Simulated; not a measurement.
# C2H6BClS: rigid torsion scan from a Python script

Aim: a rigid torsion scan, for C2H6BClS, run from a script.

Program: an electronic-structure code, driven from Python. Level of theory: r2SCAN/def2-SVP. These are calculated values, not measurements.

## 1. The system

Bond lengths: C1–S2 1.856 Å, S2–B3 1.856 Å, B3–C4 1.684 Å, B3–Cl5 1.842 Å, C1–H6 1.152 Å, C1–H7 1.069 Å, C1–H8 1.115 Å, C4–H9 1.082 Å, C4–H10 1.101 Å, C4–H11 1.062 Å. Angles (14 of 16 angles, heavy atoms first): C1–S2–B3 92.4°, S2–B3–C4 121.8°, S2–B3–Cl5 120.9°, C4–B3–Cl5 117.2°, S2–C1–H6 103.8°, S2–C1–H7 109.8°, S2–C1–H8 108.6°, B3–C4–H9 104.8°, B3–C4–H10 106.1°, B3–C4–H11 106.5°, H6–C1–H7 110.6°, H6–C1–H8 108.7°, H7–C1–H8 114.7°, H9–C4–H10 110.2°.

No structure file is read: the coordinates are typed or built in the script.

## 2. Script

torsion_c2h6bcls.py reads:

```python
# -*- coding: utf-8 -*-
"""Energy of C2H6BClS as one group turns about a bond."""

import dft as az
from ase import Atoms


def main():
    atoms = Atoms(["C", "S", "B", "C", "Cl", "H", "H", "H", "H", "H", "H"], positions=[
        [-1.2303, -0.9269, -1.1094],
        [-1.5361, 0.6201, -0.1308],
        [-0.0427, 0.3362, 0.9345],
        [1.4761, 0.9255, 0.5099],
        [-0.1618, -0.6421, 2.4909],
        [-2.0877, -0.9403, -1.878],
        [-1.2878, -1.7793, -0.4672],
        [-0.2636, -0.8185, -1.6545],
        [1.3122, 1.4814, -0.4037],
        [1.7767, 1.6075, 1.3206],
        [2.1104, 0.0794, 0.4083],
    ])

    # start the scan from a relaxed geometry
    first = (
        az.Crystal.molecule_from_ase(atoms).calculation()
        .basis(gaussian="def2-SVP")
        .functional("r2scan")
        .relax(force_tolerance=0.02, max_steps=80)
    )
    atoms.positions = first.run(threads=1).report["positions_ang"]

    start = atoms.get_dihedral(3, 2, 1, 0)
    energies = {}
    for turn in range(0, 360, 30):
        turned = atoms.copy()
        turned.set_dihedral(3, 2, 1, 0, start + turn, indices=[0, 1, 5, 6, 7])
        base = az.Crystal.molecule_from_ase(turned).calculation()
        base = base.basis(gaussian="def2-SVP")
        base = base.functional("r2scan")
        energies[round((start + turn) % 360)] = base.run(threads=1).report["free_energy_ev"]
    floor = min(energies.values())
    print("dihedral C3-B2-S1-C0 (deg)   E - E(min) (eV)")
    for angle, e in sorted(energies.items()):
        print(f"{angle:8d} {(e - floor):14.3f}  " + "#" * int(30 * (e - floor) / max(max(energies.values()) - floor, 1e-9)))


if __name__ == "__main__":
    main()
```

## 3. Launch

Run with:

```
$ python torsion_c2h6bcls.py
```

The log of the run:

```text
dihedral C3-B2-S1-C0 (deg)   E - E(min) (eV)
      30          0.172  ######
      60          0.557  #####################
      90          0.790  ##############################
     120          0.538  ####################
     150          0.161  ######
     180          0.000
     210          0.165  ######
     240          0.541  ####################
     270          0.789  #############################
     300          0.554  #####################
     330          0.171  ######
     360          0.006
```

It took 4.5 min on 1 thread of Arm Neoverse V1, shared host; peak memory 0.25 GiB.

## 4. The relaxation of run 0, step by step

The steps of the relaxation:

```
step  energy from step 1 (eV)  largest force component (eV/Å)
   1                   0.0000                          3.6985
   2                  -0.3296                          1.5620
   3                  -0.3452                          0.8059
   4                  -0.3844                          0.3309
   5                  -0.4041                          0.1692
   6                  -0.4262                          0.1947
   7                  -0.4709                          0.3158
   8                  -0.5504                          0.4897
   9                  -0.6570                          0.6109
  10                  -0.7859                          0.5040
  11                  -0.8986                          0.4944
  12                  -0.9238                          1.0793
  13                  -1.0304                          0.4620
  14                  -0.9917                          1.0089
  15                  -1.0518                          0.0609
  16                  -1.0562                          0.1464
  17                  -1.0564                          0.3156
  18                  -1.0648                          0.0865
  19                  -1.0659                          0.0279
  20                  -1.0663                          0.0065
```

Step 1 is the start. Step 14 was tried and not accepted.

Before: Bond lengths: C1–S2 1.856 Å, S2–B3 1.856 Å, B3–C4 1.684 Å, B3–Cl5 1.842 Å, C1–H6 1.152 Å, C1–H7 1.069 Å, C1–H8 1.115 Å, C4–H9 1.082 Å, C4–H10 1.101 Å, C4–H11 1.062 Å. Angles (14 of 16 angles, heavy atoms first): C1–S2–B3 92.4°, S2–B3–C4 121.8°, S2–B3–Cl5 120.9°, C4–B3–Cl5 117.2°, S2–C1–H6 103.8°, S2–C1–H7 109.8°, S2–C1–H8 108.6°, B3–C4–H9 104.8°, B3–C4–H10 106.1°, B3–C4–H11 106.5°, H6–C1–H7 110.6°, H6–C1–H8 108.7°, H7–C1–H8 114.7°, H9–C4–H10 110.2°.

After: Bond lengths: C1–S2 1.825 Å, S2–B3 1.792 Å, B3–C4 1.564 Å, B3–Cl5 1.781 Å, C1–H6 1.098 Å, C1–H7 1.098 Å, C1–H8 1.098 Å, C4–H9 1.099 Å, C4–H10 1.104 Å, C4–H11 1.104 Å. Angles (14 of 16 angles, heavy atoms first): C1–S2–B3 104.5°, S2–B3–C4 127.2°, S2–B3–Cl5 114.0°, C4–B3–Cl5 118.8°, S2–C1–H6 106.6°, S2–C1–H7 111.2°, S2–C1–H8 111.1°, B3–C4–H9 115.3°, B3–C4–H10 109.6°, B3–C4–H11 109.1°, H6–C1–H7 108.9°, H6–C1–H8 108.9°, H7–C1–H8 110.1°, H9–C4–H10 108.5°.

Run 0 is this relaxation; the runs after it count from 1.

## 5. The runs side by side

The 12 runs, in the order started:

| run | turn (°) | energy from run 7 (eV) | SCF cycles | CPU time (s) |
| --- | --- | --- | --- | --- |
| 1 | 0 | 0.0059 | 18 | 7.5 |
| 2 | 30 | 0.1718 | 18 | 7.6 |
| 3 | 60 | 0.5572 | 18 | 7.4 |
| 4 | 90 | 0.7904 | 17 | 7.4 |
| 5 | 120 | 0.5379 | 18 | 7.3 |
| 6 | 150 | 0.1606 | 18 | 7.3 |
| 7 | 180 | 0.0000 | 17 | 7.4 |
| 8 | 210 | 0.1652 | 18 | 7.1 |
| 9 | 240 | 0.5413 | 18 | 7.7 |
| 10 | 270 | 0.7893 | 17 | 7.7 |
| 11 | 300 | 0.5543 | 18 | 7.6 |
| 12 | 330 | 0.1714 | 18 | 7.7 |

## 6. Summary of results

```
              quantity     value
         runs compared        12
       range of energy  0.790 eV
lowest point, turn (°)       180
```

**Reading.** The lowest point is at 180° and the highest at 90°, 0.790 eV (76.2 kJ/mol) above it, with the rest of the molecule held. Run 0: After 18 moves the largest shift is 1.353 Å, of atom 7 (H). So large a move can change the bonding: the results belong to the relaxed structure. The scan is rigid and the energies are electronic, in a modest basis. With rigid groups the curve can differ much from the relaxed path, the start wasn't checked as a minimum of this torsion, and equivalent turns needn't return to the same energy.
